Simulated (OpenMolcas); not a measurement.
# UHF/ANO-R1 (sfX2C, RICD fitting, scramble 0.25) run of CH5FOSi (SMILES C[SiH](O)F)

Wanted: the energy along one coordinate of CH5FOSi. 

The results are computed with OpenMolcas 26.06.

5 further runs of the same task are left out: 5 set aside as unsound or not needed.

## (1) The structure to begin with

CH5FOSi has 9 atoms, charge 0, and is taken as a singlet. As SMILES, `C[SiH](O)F`. The coordinates come from a PBE0-D4/def2-TZVP relaxation. This is one conformer, not always the lowest.

Bond lengths: C1–Si2 1.851 Å, Si2–O3 1.634 Å, Si2–F4 1.601 Å, C1–H5 1.093 Å, C1–H6 1.093 Å, C1–H7 1.093 Å, Si2–H8 1.477 Å, O3–H9 0.958 Å. Some angles: C1–Si2–O3 113.2°, C1–Si2–F4 107.2°, O3–Si2–F4 109.7°, C1–Si2–H8 113.7°, O3–Si2–H8 105.4°, F4–Si2–H8 107.6°, Si2–C1–H5 110.5°, Si2–C1–H6 110.6°, Si2–C1–H7 111.4°, Si2–O3–H9 119.0°.

## (2) An energy scan at UHF/ANO-R1 (sfX2C, RICD fitting, scramble 0.25)

Input file point1.xyz:

```xyz
9
R = 2.874
C     -0.608721     1.677127    -1.136934
Si     1.049179     1.235027    -1.830734
O      2.150279     0.868427    -0.680234
F      0.836579    -0.024773    -2.796234
H     -1.308821     1.918627    -1.940534
H     -0.531621     2.546127    -0.478934
H     -1.033521     0.849427    -0.562334
H      1.664479     2.312427    -2.631634
H      1.474600    -1.073100     1.328200
```

Input file run.input:

```
* CH5FOSi Hartree-Fock
>>> EXPORT MOLCAS_PRINT=2

&GATEWAY
 Coord=point1.xyz
 Basis=ANO-R1
 Group=NoSym
 RICD

&SEWARD

&SCF
 UHF
 Scramble=0.25
 PrOrbitals=0
>>> ForEach K in (1, 2, 3, 4, 5, 6, 7, 8, 9)

&GATEWAY
 Coord=$CurrDir/point$K.xyz
 Basis=ANO-R1
 Group=NoSym
 RICD

&SEWARD

&SCF
 UHF
 PrOrbitals=0
 FileOrb=$Project.UhfOrb
>>> EndDo
```

Launch:

```
$ export MOLCAS_MEM=1860
$ pymolcas run.input > run.log
```

The program printed:

```text
--- Start Module: gateway ---
[...]
--- Stop Module: gateway /rc=_RC_ALL_IS_WELL_ ---
[...]
      Basis functions           85
[...]
       Convergence after  27 Iterations
[...]
::    Total SCF energy                               -504.8314749733
[...]
       Convergence after   2 Iterations
[...]
::    Total SCF energy                               -504.8314749733
[...]
--- Start Module: seward ---
[...]
--- Stop Module: seward /rc=_RC_ALL_IS_WELL_ ---
[...]
--- Start Module: scf ---
[...]
       Convergence after   9 Iterations
[...]
::    Total SCF energy                               -504.9736295313
[...]
      Total spin, S                                    -0.0000000000
[...]
      Total electronic charge=   42.000000
      Total            charge=   -0.000000
[...]
      Dipole Moment (debye):
      Origin of the operator (angstrom)=    0.4404   -0.4084   -0.2763
                   X= -1.4280E+00               Y=  5.7690E-01               Z=  1.6462E+00           Total=  2.2543E+00
      Quadrupole Moment (debye*angstrom):
[...]
--- Stop Module: scf /rc=_RC_ALL_IS_WELL_ ---
[...]
```

Wall time 41 s (1 thread of Intel Xeon 6975P-C (Granite Rapids), shared host); peak memory 0.087 GiB.

The scan, from its lowest point:

```tsv
H9–O3 (Å)	energy (kJ/mol)
2.874	397.4
2.299	398.3
1.916	393.2
1.628	362.0
1.389	256.6
1.197	115.4
1.054	28.4
0.958	0.0
0.862	24.2
```

## (3) Summary of results

At UHF/ANO-R1 (sfX2C, RICD fitting, scramble 0.25):

| quantity | value |
| --- | --- |
| lowest energy of the scan | -504.98285 Eh |
